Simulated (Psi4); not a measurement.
# UB3LYP/def2-SV(P) (core potential, sweep point 1) run of InH2SO (SMILES [OH][In][SH])

What is the vertical doublet–quartet gap of InH2SO at UB3LYP/def2-SV(P) (core potential, sweep point 1)? 

Program for the calculation: Psi4 1.11.

## 1. The structure to begin with

InH2SO has 5 atoms, charge 0, and is taken as a doublet. SMILES: `[OH][In][SH]`. Geometry: a GFN2-xTB relaxation, a rough one for these elements and not checked as a minimum. This is one conformer, not always the lowest.

Bond lengths: O1–In2 1.995 Å, In2–S3 2.571 Å, O1–H4 0.953 Å, S3–H5 1.323 Å. Angles: O1–In2–S3 98.9°, In2–O1–H4 135.0°, In2–S3–H5 85.5°.

## 2. A single-point energy at UB3LYP/def2-SV(P) (core potential, sweep point 1)

Input file h2inos.inp:

```
memory 1600 MB

molecule {
  0 2
  O      0.25488626     2.37736995     0.67996125
  In    -1.04292095    -0.79965651     2.24159313
  S     -0.27807320    -3.83011581    -1.47791701
  H      0.52815955     4.06083247     1.25680015
  H      0.53796723    -1.80844900    -2.70045643
  units bohr
  symmetry c1
}

set basis def2-SV(P)
set reference uks
set puream true
set scf_type pk
set dft_radial_points 99
set dft_spherical_points 590
set maxiter 100

E, wfn = energy('b3lyp', return_wfn=True)
print_variables()
```

The run is started by

```console
$ psi4 -i h2inos.inp -o h2inos.out -n 1
```

h2inos.out:

```text
[...]
    !!!  WARNING: ECP capability is in beta. Please check occupations closely.  !!!
[...]
  Running in c1 symmetry.
[...]
  Nuclear repulsion =  155.516773465981373
[...]
  Multiplicity = 2
[...]
  Nalpha       = 24
  Nbeta        = 23
[...]
    Number of basis functions: 62
[...]
   @UKS iter   1:  -664.32567228145751   -9.37017e-01   1.39073e-02 DIIS/ADIIS
[...]
   @UKS iter  11:  -664.65211961232103   -1.32592e-08   5.87128e-07 DIIS
[...]
   @S^2 Observed:                7.557491261E-01
[...]
    Orbital Energies [Eh]
    ---------------------
    Alpha Occupied:
       1A    -88.825732     2A    -19.109872     3A     -7.922111
       4A     -5.890878     5A     -5.888943     6A     -5.881198
       7A     -4.677582     8A     -3.083021     9A     -3.079809
      10A     -3.075950    11A     -0.945926    12A     -0.774651
      13A     -0.769172    14A     -0.767407    15A     -0.766279
      16A     -0.763071    17A     -0.700457    18A     -0.479587
      19A     -0.391780    20A     -0.342713    21A     -0.311773
      22A     -0.296719    23A     -0.245991    24A     -0.228424
    Alpha Virtual:
      25A     -0.052999    26A     -0.000089    27A      0.011247
[...]
  @UKS Final Energy:  -664.65211961232103
   => Energetics <=
    Nuclear Repulsion Energy =            155.5167734659813732
    One-Electron Energy =               -1300.5063092871610024
    Two-Electron Energy =                 522.2398297905359641
    DFT Exchange-Correlation Energy =     -41.9024135816772585
    Empirical Dispersion Energy =           0.0000000000000000
    VV10 Nonlocal Energy =                  0.0000000000000000
    Total Energy =                       -664.6521196123210302
[...]
 Multipole Moments:
 ------------------------------------------------------------------------------------
     Multipole            Electronic (a.u.)      Nuclear  (a.u.)        Total (a.u.)
 ------------------------------------------------------------------------------------
 L = 1.  Multiply by 2.5417464519 to convert [e a0] to [Debye]
 Dipole X            :        -12.1406505           11.9790515           -0.1615990
 Dipole Y            :          7.8761594           -7.1928537            0.6833057
 Dipole Z            :         36.1109161          -35.2119131            0.8990029
 Magnitude           :                                                    1.1407134
[...]
```

It took 8.4 s on 1 thread of Intel Xeon 6975P-C (Granite Rapids), shared host; peak memory 0.65 GiB.

## 3. The quartet at the same level

Input file job.dat:

```
memory 1600 MB

molecule {
  0 4
  O      0.25488626     2.37736995     0.67996125
  In    -1.04292095    -0.79965651     2.24159313
  S     -0.27807320    -3.83011581    -1.47791701
  H      0.52815955     4.06083247     1.25680015
  H      0.53796723    -1.80844900    -2.70045643
  units au
  symmetry c1
}

set {
  basis                def2-SV(P)
  reference            uks
  puream               true
  scf_type             pk
  dft_radial_points    99
  dft_spherical_points 590
  maxiter              100
}

energy("b3lyp")
print_variables()
```

The run is started by

```console
$ psi4 -n 1 job.dat job.out
```

job.out:

```text
[...]
    !!!  WARNING: ECP capability is in beta. Please check occupations closely.  !!!
[...]
  Running in c1 symmetry.
[...]
  Nuclear repulsion =  155.516773465981373
[...]
  Multiplicity = 4
[...]
  Nalpha       = 25
  Nbeta        = 22
[...]
    Number of basis functions: 62
[...]
   @UKS iter   1:  -664.14335226253922   -7.54697e-01   1.40264e-02 DIIS/ADIIS
[...]
   @UKS iter  15:  -664.49409426405668   -8.67703e-09   4.54139e-07 DIIS
[...]
   @S^2 Observed:                3.756113468E+00
[...]
    Orbital Energies [Eh]
    ---------------------
    Alpha Occupied:
       1A    -88.921194     2A    -19.131597     3A     -8.017660
       4A     -5.989069     5A     -5.982536     6A     -5.978445
       7A     -4.656420     8A     -3.062147     9A     -3.057909
      10A     -3.054940    11A     -0.966868    12A     -0.802692
      13A     -0.750852    14A     -0.747864    15A     -0.745900
      16A     -0.742709    17A     -0.741204    18A     -0.493666
      19A     -0.462491    20A     -0.374860    21A     -0.360296
      22A     -0.339359    23A     -0.328935    24A     -0.239384
      25A     -0.098553
    Alpha Virtual:
[...]
  @UKS Final Energy:  -664.49409426405668
   => Energetics <=
    Nuclear Repulsion Energy =            155.5167734659813732
    One-Electron Energy =               -1299.2111835178195633
    Two-Electron Energy =                 521.0522913309597470
    DFT Exchange-Correlation Energy =     -41.8519755431783906
    Empirical Dispersion Energy =           0.0000000000000000
    VV10 Nonlocal Energy =                  0.0000000000000000
    Total Energy =                       -664.4940942640566846
[...]
 Multipole Moments:
 ------------------------------------------------------------------------------------
     Multipole            Electronic (a.u.)      Nuclear  (a.u.)        Total (a.u.)
 ------------------------------------------------------------------------------------
 L = 1.  Multiply by 2.5417464519 to convert [e a0] to [Debye]
 Dipole X            :        -11.7449200           11.9790515            0.2341315
 Dipole Y            :          7.1213561           -7.1928537           -0.0714977
 Dipole Z            :         34.6101473          -35.2119131           -0.6017658
 Magnitude           :                                                    0.6496549
[...]
```

Run time: 11 s. Hardware: 1 thread of Intel Xeon 6975P-C (Granite Rapids), shared host; peak memory 0.66 GiB.

## 4. What came out

At UB3LYP/def2-SV(P) (core potential, sweep point 1):

```
                                        quantity          value
                           doublet: total energy  -664.65212 Eh
                          doublet: dipole moment         2.90 D
     doublet: HOMO energy (highest over α and β)       -6.22 eV
      doublet: LUMO energy (lowest over α and β)       -4.14 eV
                                   doublet: ⟨S²⟩          0.756
                           quartet: total energy  -664.49409 Eh
                          quartet: dipole moment         1.65 D
     quartet: HOMO energy (highest over α and β)       -2.68 eV
                                   quartet: ⟨S²⟩          3.756
vertical energy of the quartet above the doublet       4.300 eV
```

**Reading.** At this shape the quartet lies 4.30 eV (99 kcal/mol) above the doublet.
